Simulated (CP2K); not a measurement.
# As4 (arsenic tetramer) at GFN1-xTB

What is the vertical ionisation energy of As4 (arsenic tetramer) at GFN1-xTB? 

The results are computed with CP2K 2026.2.

7 further runs of the same task are left out: 4 that didn't finish, 3 set aside as unsound or not needed.

## Step 1: The structure to begin with

As4: 4 atoms, total charge 0, spin state singlet. SMILES: `[As]12[As]3[As]1[As]23`. The shape is that of a PBE0-D4/def2-TZVP optimisation.

Bond lengths: As1–As2 2.424 Å, As1–As3 2.424 Å, As2–As3 2.424 Å, As1–As4 2.424 Å, As2–As4 2.424 Å, As3–As4 2.424 Å. Some angles: As1–As2–As3 60.0°, As1–As2–As4 60.0°, As3–As2–As4 60.0°, As2–As1–As3 60.0°, As2–As1–As4 60.0°, As3–As1–As4 60.0°, As1–As3–As2 60.0°, As1–As3–As4 60.0°, As2–As3–As4 60.0°, As1–As4–As2 60.0°.

## Step 2: The energy at GFN1-xTB

molecule.inp

```
&GLOBAL
 PROJECT_NAME molecule
 RUN_TYPE ENERGY
 PRINT_LEVEL MEDIUM
&END GLOBAL
&FORCE_EVAL
 METHOD QUICKSTEP
 &DFT
  CHARGE 0
  MULTIPLICITY 1
  &QS
   METHOD XTB
   EPS_DEFAULT 1.0E-10
   &XTB
    GFN_TYPE 1
    CHECK_ATOMIC_CHARGES F
   &END XTB
  &END QS
  &POISSON
   PERIODIC NONE
   POISSON_SOLVER ANALYTIC
  &END POISSON
  &SCF
   SCF_GUESS ATOMIC
   EPS_SCF 1.0E-06
   MAX_SCF 150
   ADDED_MOS 8
   &DIAGONALIZATION
    ALGORITHM STANDARD
   &END DIAGONALIZATION
   &MIXING
    METHOD BROYDEN_MIXING
    ALPHA 0.2
    NBUFFER 8
   &END MIXING
  &END SCF
  &PRINT
   &MOMENTS
    PERIODIC F
    REFERENCE COM
    MAX_MOMENT 1
   &END MOMENTS
   &MO ON
    ENERGIES T
    OCCUPATION_NUMBERS T
    NDIGITS 6
    &EACH
     QS_SCF 0
    &END EACH
    ADD_LAST NUMERIC
   &END MO
   &HIRSHFELD OFF
   &END HIRSHFELD
  &END PRINT
 &END DFT
 &SUBSYS
  &CELL
   ABC [angstrom] 12.3 12.3 12
   PERIODIC NONE
  &END CELL
  &COORD
   As     6.639860     4.990585     6.990735
   As     5.986650     7.309415     6.719425
   As     4.988400     5.597515     5.322925
   As     7.311600     6.215265     5.009265
  &END COORD
 &END SUBSYS
&END FORCE_EVAL
```

Started as:

```bash
$ OMP_NUM_THREADS=1 cp2k.psmp molecule.inp > molecule.out
```

The program printed:

```text
CP2K| version string:                                       CP2K version 2026.2
[...]
 GLOBAL| Method name                                                        CP2K
[...]
 GLOBAL| Run type                                                         ENERGY
[...]
                             - Atoms:                                          4
[...]
                             - Spherical basis functions:                     36
[...]
 Number of electrons:                                                         20
[...]
     1 NoMix/Diag. 0.20E+00    0.0     0.00060107        -9.4776492574 -9.48E+00
[...]
    10 Broy./Diag. 0.20E+00    0.0     0.00000028        -9.4776496533 -1.71E-12
  *** SCF run converged in    10 steps ***
[...]
 TB_DIPOLE| Moment [Debye]         -0.00000577      -0.00000037       0.00002121
 TB_DIPOLE| Derivative [a.u.]       0.00000000       0.00000000       0.00000000
[...]
 ENERGY| Total FORCE_EVAL ( QS ) energy [hartree]             -9.477649653307314
[...]
```

Wall time 0.26 s (1 thread of Arm Neoverse V2, shared host).

## Step 3: The doublet cation, same level

job.inp

```
&FORCE_EVAL
  METHOD QS
  &DFT
    CHARGE 1
    MULTIPLICITY 2
    UKS T
    &QS
      METHOD XTB
      EPS_DEFAULT 1.0E-10
      &XTB
        GFN_TYPE 1
        CHECK_ATOMIC_CHARGES F
      &END XTB
    &END QS
    &POISSON
      PERIODIC NONE
      POISSON_SOLVER ANALYTIC
    &END POISSON
    ! self-consistent field
    &SCF
      SCF_GUESS ATOMIC
      EPS_SCF 1.0E-06
      MAX_SCF 150
      ADDED_MOS 8
      &DIAGONALIZATION
        ALGORITHM STANDARD
      &END DIAGONALIZATION
      &MIXING
        METHOD BROYDEN_MIXING
        ALPHA 0.2
        NBUFFER 8
      &END MIXING
    &END SCF
    ! extra output
    &PRINT
      &MOMENTS
        PERIODIC F
        REFERENCE COM
        MAX_MOMENT 1
      &END MOMENTS
      &MO ON
        ENERGIES T
        OCCUPATION_NUMBERS T
        NDIGITS 6
        &EACH
          QS_SCF 0
        &END EACH
        ADD_LAST NUMERIC
      &END MO
      &HIRSHFELD OFF
      &END HIRSHFELD
    &END PRINT
  &END DFT
  ! atoms, cell and kinds
  &SUBSYS
    &CELL
      ABC [angstrom] 12.3 12.3 12
      PERIODIC NONE
    &END CELL
    &COORD
      As     6.639860     4.990585     6.990735
      As     5.986650     7.309415     6.719425
      As     4.988400     5.597515     5.322925
      As     7.311600     6.215265     5.009265
    &END COORD
  &END SUBSYS
&END FORCE_EVAL
&GLOBAL
  PROJECT_NAME job
  RUN_TYPE ENERGY
  PRINT_LEVEL MEDIUM
&END GLOBAL
```

Started as:

```bash
$ OMP_NUM_THREADS=1 cp2k.psmp -i job.inp -o job.out
```

The program printed:

```text
CP2K| version string:                                       CP2K version 2026.2
[...]
 GLOBAL| Method name                                                        CP2K
[...]
 GLOBAL| Run type                                                         ENERGY
[...]
                             - Atoms:                                          4
[...]
                             - Spherical basis functions:                     36
[...]
 Number of electrons:                                                         10
[...]
     1 NoMix/Diag. 0.20E+00    0.0     0.00841725        -8.9678045267 -8.97E+00
[...]
    17 Broy./Diag. 0.20E+00    0.0     0.00000042        -8.9680980068  1.42E-06
  *** SCF run converged in    17 steps ***
[...]
 TB_DIPOLE| Moment [Debye]         -0.00008404      -0.00001065       0.00000662
 TB_DIPOLE| Derivative [a.u.]       0.00000000       0.00000000       0.00000000
[...]
 ENERGY| Total FORCE_EVAL ( QS ) energy [hartree]             -8.968098006816762
[...]
```

Wall time 0.28 s (1 thread of Arm Neoverse V2, shared host).

## Step 4: Outcome

At GFN1-xTB:

| quantity | value |
| --- | --- |
| singlet As4: total energy | -9.47765 Eh |
| singlet As4: dipole moment (from atomic charges alone) | 0.00 D |
| singlet As4: HOMO energy | -9.28 eV |
| singlet As4: LUMO energy | -6.12 eV |
| singlet As4: HOMO–LUMO gap | 3.16 eV |
| singlet As4: dispersion energy | -6.91 kJ/mol |
| doublet cation: total energy | -8.96810 Eh |
| doublet cation: HOMO energy (highest over α and β) | -18.53 eV |
| doublet cation: LUMO energy (lowest over α and β) | -18.53 eV |
| doublet cation: dispersion energy | -6.91 kJ/mol |
| vertical ionisation energy (to the doublet cation) | 13.866 eV |

In words: The vertical ionisation energy comes to 13.87 eV (1338 kJ/mol). No empirical shift is applied, and without it xTB methods put this difference several eV too high.
